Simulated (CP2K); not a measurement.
**CH7B3S (SMILES BCBSB) at GFN2-xTB**

Aim: the energy change on altering one bond length of CH7B3S at GFN2-xTB, from 2 runs. 

The calculation is run with CP2K 2026.2.

3 further runs of the same task are left out: 3 set aside as unsound or not needed.

### Step 1. The molecule

CH7B3S: 12 atoms, total charge 0, spin state singlet. SMILES: `BCBSB`. Geometry: relaxed at GFN2-xTB. This is one conformer, not always the lowest.

Bond lengths: B1–C2 1.570 Å, C2–B3 1.573 Å, B3–S4 1.800 Å, S4–B5 1.769 Å, B1–H6 1.169 Å, B1–H7 1.170 Å, C2–H8 1.090 Å, C2–H9 1.089 Å, B3–H10 1.170 Å, B5–H11 1.167 Å, B5–H12 1.166 Å. Some angles: B1–C2–B3 105.8°, C2–B3–S4 125.5°, B3–S4–B5 109.4°, B1–C2–H8 110.1°, B1–C2–H9 111.7°, B3–C2–H8 107.9°, B3–C2–H9 112.1°, C2–B1–H6 119.9°, C2–B1–H7 120.4°, C2–B3–H10 120.6°.

### Step 2. Energy and gradient at GFN2-xTB

The input, mol.inp:

```
&GLOBAL
  PROJECT mol
  RUN_TYPE ENERGY_FORCE
  PRINT_LEVEL MEDIUM
&END GLOBAL

&FORCE_EVAL
  METHOD Quickstep
  &DFT
    &QS
      METHOD XTB
      EPS_DEFAULT 1.0E-10
      &XTB
        GFN_TYPE TBLITE
        &TBLITE
          METHOD GFN2
        &END TBLITE
        CHECK_ATOMIC_CHARGES F
      &END XTB
    &END QS
    # no periodic images
    &POISSON
      PERIODIC NONE
      POISSON_SOLVER ANALYTIC
    &END POISSON
    &SCF
      SCF_GUESS ATOMIC
      EPS_SCF 1.0E-06
      MAX_SCF 150
      ADDED_MOS 4
      &DIAGONALIZATION
        ALGORITHM STANDARD
      &END DIAGONALIZATION
      &MIXING
        METHOD DIRECT_P_MIXING
        ALPHA 0.4
      &END MIXING
      &SMEAR ON
        METHOD FERMI_DIRAC
        ELECTRONIC_TEMPERATURE [K] 300
      &END SMEAR
    &END SCF
    &PRINT
      &MOMENTS
        PERIODIC F
        REFERENCE COM
        MAX_MOMENT 1
      &END MOMENTS
      &MO ON
        ENERGIES T
        OCCUPATION_NUMBERS T
        NDIGITS 6
        &EACH
          QS_SCF 0
        &END EACH
        ADD_LAST NUMERIC
      &END MO
      &HIRSHFELD OFF
      &END HIRSHFELD
    &END PRINT
  &END DFT
  &SUBSYS
    &CELL
      ABC 20 20.3 20.9
      PERIODIC NONE
    &END CELL
    &COORD
      SCALED T
      B    0.45009125   0.55311700   0.56176220
      C    0.49868575   0.49325985   0.57161722
      B    0.55286375   0.49916724   0.51734641
      S    0.54904075   0.45943227   0.44042105
      B    0.47037775   0.42068399   0.43138660
      H    0.46505025   0.60530172   0.58063158
      H    0.39966775   0.54620025   0.53415789
      H    0.52413475   0.49750419   0.61754928
      H    0.47222875   0.44643670   0.56980957
      H    0.60033225   0.53202931   0.52454354
      H    0.46056325   0.39469828   0.38245072
      H    0.43021625   0.42105246   0.47183062
    &END COORD
  &END SUBSYS
  # extra output
  &PRINT
    &FORCES ON
    &END FORCES
  &END PRINT
&END FORCE_EVAL
```

Launch:

```bash
$ OMP_NUM_THREADS=1 cp2k.psmp -i mol.inp -o mol.out
```

The log of the run:

```text
CP2K| version string:                                       CP2K version 2026.2
 CP2K| Input file name                                                   mol.inp

 GLOBAL| Basis set file name                                           BASIS_SET
 GLOBAL| Potential file name                                           POTENTIAL
 GLOBAL| Coordinate file name                                      __STD_INPUT__
 GLOBAL| Method name                                                        CP2K
 GLOBAL| Project name                                                        mol
 GLOBAL| Run type                                                   ENERGY_FORCE
 GLOBAL| FFT library                                                       FFTW3
 GLOBAL| Diagonalization library                                       ScaLAPACK
 GLOBAL| Global print level                                               MEDIUM
 GLOBAL| Total number of message passing processes                             1
 GLOBAL| Number of threads for this process                                    1
 GLOBAL| CPU model name                                 Intel(R) Xeon(R) 6975P-C

 CELL| Volume [angstrom^3]:                                          8485.400000
 CELL| Vector a [angstrom]:      20.000     0.000     0.000   |a| =    20.000000
 CELL| Vector b [angstrom]:       0.000    20.300     0.000   |b| =    20.300000
 CELL| Vector c [angstrom]:       0.000     0.000    20.900   |c| =    20.900000
 CELL| Angle (b,c), alpha [degree]:                                    90.000000
 CELL| Angle (a,c), beta  [degree]:                                    90.000000
 CELL| Angle (a,b), gamma [degree]:                                    90.000000
 CELL| Numerically orthorhombic:                                             YES
 CELL| Periodicity                                                          NONE

 GENERATE|  Preliminary Number of Bonds generated:                             0
 GENERATE|  Achieved consistency in connectivity generation.

                  #####   #####        #     #   #     #       #
                 #     # #     #      #    ##### #     #   # #####  ####
                 #     # #           #       #   ###   #       #   #    #
                 #     #  #####     #        #   #  #  #   #   #   ######
                 #   # #       #   #         #   #   # #   #   #   #
                 #    #  #     #  #          #   #  #  # # #   #    #   #
                  #### #  #####  #           #   ###   ##  #   #     ###

                                   GFN2-xTB
                                 Version 0.0

 xTB| Parameter file                                             xTB1_parameters
 xTB| Basis expansion STO-NG                                                   6
 xTB| Basis expansion STO-NG for Hydrogen                                      4
 xTB| Repulsive pair potential accuracy                               0.1000E-09
 xTB| Repulsive enhancement factor                                      0.000000
 xTB| Halogen interaction potential                                            T
 xTB| Halogen interaction potential cutoff radius                         20.000
 xTB| Nonbonded interactions                                                   F
 xTB| vdW potential type:                                              DFTD3(BJ)
 xTB| D3 Dispersion: Parameter                                         dftd3.dat
 xTB| Huckel constants ks kp kd                        1.850     2.250     2.000
 xTB| Huckel constants ksp k2sh                                  2.080     2.850
 xTB| Mataga-Nishimoto exponent                                            2.000
 xTB| Repulsion potential exponent                                         1.500
 xTB| Coordination number scaling kcn(s) kcn(p) kc     0.006    -0.003    -0.005
 xTB| Electronegativity scaling                                           -0.007
 xTB| Halogen potential scaling kxr kx2                          1.300     0.440
 xTB| SCC mixer:                                                       AUTO
 xTB| tblite accuracy:                                                 1.000E+00
 xTB| tblite SCC mixer damping:                                            0.400
 xTB| tblite SCC mixer iterations:                                           250
 xTB| tblite SCC mixer memory:                                               250
 xTB| tblite SCC mixer solver:                                         GVD
 xTB| tblite SCC mixer omega0:                                         1.000E-02
 xTB| tblite SCC mixer min weight:                                     1.000E+00
 xTB| tblite SCC mixer max weight:                                     1.000E+05
 xTB| tblite SCC mixer weight factor:                                  1.000E-02

 ATOMIC KIND INFORMATION

  1. Atomic kind: B                                     Number of atoms:       3

     Orbital Basis Set                                                 B _STO-4G

       Number of orbital shell sets:                                           2
       Number of orbital shells:                                               2
       Number of primitive Cartesian functions:                                8
       Number of Cartesian basis functions:                                    4
       Number of spherical basis functions:                                    4
       Norm type:                                                              3

     AE Potential information for                                          Boron
       Gaussian exponent of the core charge distribution:               2.974420
       Electronic configuration (s p d ...):                       2   1   0   0

[... 102 lines left out ...]
 POISSON| Solver                                                        ANALYTIC
 POISSON| Periodicity                                                       NONE

 Extrapolation method: initial_guess

 Number of electrons:                                                         26
 Number of occupied orbitals:                                                 13
 Number of molecular orbitals:                                                32

 Number of orbital functions:                                                 32
 Number of independent orbital functions:                                     32

 SCF WAVEFUNCTION OPTIMIZATION

  Step     Update method      Time    Convergence         Total energy    Change
  ------------------------------------------------------------------------------
     1 TBLite/Diag 0.40E+00    0.0     1.02654112       -10.3590981314 -1.04E+01
     2 TBLite/Diag 0.40E+00    0.0     1.23574909       -11.9544047734 -1.60E+00
     3 TBLite/Diag 0.40E+00    0.0     0.30025454       -12.6183368808 -6.64E-01
     4 TBLite/Diag 0.40E+00    0.0     0.05113983       -12.6491977472 -3.09E-02
     5 TBLite/Diag 0.40E+00    0.0     0.03257945       -12.6619612265 -1.28E-02
     6 TBLite/Diag 0.40E+00    0.0     0.04078575       -12.6708882296 -8.93E-03
     7 TBLite/Diag 0.40E+00    0.0     0.01685361       -12.6724167293 -1.53E-03
     8 TBLite/Diag 0.40E+00    0.0     0.00692141       -12.6727809420 -3.64E-04
     9 TBLite/Diag 0.40E+00    0.0     0.00750993       -12.6728612242 -8.03E-05
    10 TBLite/Diag 0.40E+00    0.0     0.00115617       -12.6728661146 -4.89E-06
    11 TBLite/Diag 0.40E+00    0.0     0.00019441       -12.6728663218 -2.07E-07
    12 TBLite/Diag 0.40E+00    0.0     0.00003428       -12.6728663269 -5.08E-09
    13 TBLite/Diag 0.40E+00    0.0     0.00007034       -12.6728663352 -8.29E-09
    14 TBLite/Diag 0.40E+00    0.0     0.00000947       -12.6728663354 -2.46E-10
    15 TBLite/Diag 0.40E+00    0.0     0.00000157       -12.6728663354 -1.60E-11
    16 TBLite/Diag 0.40E+00    0.0     0.00000129       -12.6728663354 -2.07E-12
    17 TBLite/Diag 0.40E+00    0.0     0.00000015       -12.6728663354 -6.75E-14

  *** SCF run converged in    17 steps ***

  Core Hamiltonian energy:                                    -12.87436223122467
  Repulsive potential energy:                                   0.13964725793782
  Electrostatic energy:                                         0.06907492689744
  Self-consistent dispersion energy:                           -0.00723651460291
  Non-self consistent dispersion energy:                        0.00001022556808
  Correction for halogen bonding:                               0.00000000000000
  Electronic entropic energy:                                  -0.00000000000000
  Fermi energy:                                                -0.31593347413099

  Total energy:                                               -12.67286633542425
  Total energy (extrapolated to T->0):                        -12.67286633542425

 MULLIKEN POPULATION ANALYSIS

  # Atom   Element   Kind        Atomic population                    Net charge
       1     B          1                 2.752292                      0.247708
       3     B          1                 2.712770                      0.287230
       5     B          1                 2.726052                      0.273948
[... 8 lines of this table left out ...]
      12     H          4                 1.091061                     -0.091061
 # Total charge                          26.000000                     -0.000000

 TB_DIPOLE| Dipole type                                             non-periodic
 TB_DIPOLE| Ref. Point [Bohr]      19.40355654      18.38597464      19.39110596
 TB_DIPOLE| Moment [a.u.]          -0.13516932      -0.03134419       0.40030769
 TB_DIPOLE| Moment [Debye]         -0.34356612      -0.07966897       1.01748055
 TB_DIPOLE| Derivative [a.u.]       0.00000000       0.00000000       0.00000000

 MO| EIGENVALUES AND OCCUPATION NUMBERS
 MO|
 MO|  Index      Eigenvalue [a.u.]        Eigenvalue [eV]             Occupation
 MO|      1              -0.703415             -19.140903               2.000000
 MO|      2              -0.583122             -15.867548               2.000000
 MO|      3              -0.522485             -14.217532               2.000000
[... 28 lines of this table left out ...]
 MO|     32               0.617038              16.790448               0.000000
 MO| Sum:                                                              26.000000
 MO| E(Fermi):           -0.315933 a.u.         -8.596987 eV
 MO| Band gap:            0.118326 a.u.          3.219823 eV

 ENERGY| Total FORCE_EVAL ( QS ) energy [hartree]            -12.672866335424249

 FORCES| Atomic forces [hartree/bohr]
 FORCES|   Atom     x               y               z               |f|
 FORCES|      1 -1.10020291E-04  8.04514766E-05 -7.82661429E-05   1.57170269E-04
 FORCES|      2  6.37016079E-05 -2.21903666E-05 -3.52450473E-05   7.61086104E-05
 FORCES|      3  5.98218969E-06 -9.55526511E-06 -2.60253869E-04   2.60497919E-04
[... 9 lines of this table left out ...]
 FORCES| Sum    -7.54062611E-17  6.35477998E-17 -1.84368579E-16
 FORCES| Total atomic force                                       2.09084194E-16

 MEMORY| Estimated peak process memory [MiB]                                 189

 -------------------------------------------------------------------------------
 ----                             MULTIGRID INFO                            ----
 -------------------------------------------------------------------------------
 total grid count     :           930              cutoff [a.u.]            1.00

 -------------------------------------------------------------------------------
 -                                                                             -
 -                                T I M I N G                                  -
 -                                                                             -
 -------------------------------------------------------------------------------
 SUBROUTINE                       CALLS  ASD         SELF TIME        TOTAL TIME
                                MAXIMUM       AVERAGE  MAXIMUM  AVERAGE  MAXIMUM
 CP2K                                 1  1.0    0.003    0.003    0.039    0.039
 qs_forces                            1  2.0    0.000    0.000    0.032    0.032
 qs_energies                          1  3.0    0.000    0.000    0.030    0.030
 scf_env_do_scf                       1  4.0    0.000    0.000    0.026    0.026
 scf_env_do_scf_inner_loop           17  5.0    0.003    0.003    0.026    0.026
 qs_scf_new_mos                      17  6.0    0.000    0.000    0.018    0.018
 cp_dbcsr_plus_fm_fm_t               19  7.9    0.000    0.000    0.009    0.009
 calculate_dm_sparse                 18  7.0    0.000    0.000    0.009    0.009
 dbcsr_multiply_generic              19  8.9    0.000    0.000    0.007    0.007
 rebuild_ks_matrix                   18  6.8    0.000    0.000    0.005    0.005
 build_tblite_ks_matrix              18  7.8    0.005    0.005    0.005    0.005
 copy_dbcsr_to_fm                    35  7.4    0.000    0.000    0.005    0.005
 qs_ks_update_qs_env                 17  6.0    0.000    0.000    0.004    0.004
 dbcsr_complete_redistribute         73  9.2    0.002    0.002    0.004    0.004
 eigensolver                         18  7.0    0.000    0.000    0.004    0.004
 -------------------------------------------------------------------------------

 -------------------------------------------------------------------------------
```

Wall time 0.84 s (1 thread of Intel Xeon 6975P-C (Granite Rapids), shared host); peak memory 0.19 GiB.

[end of part 1 of 2]
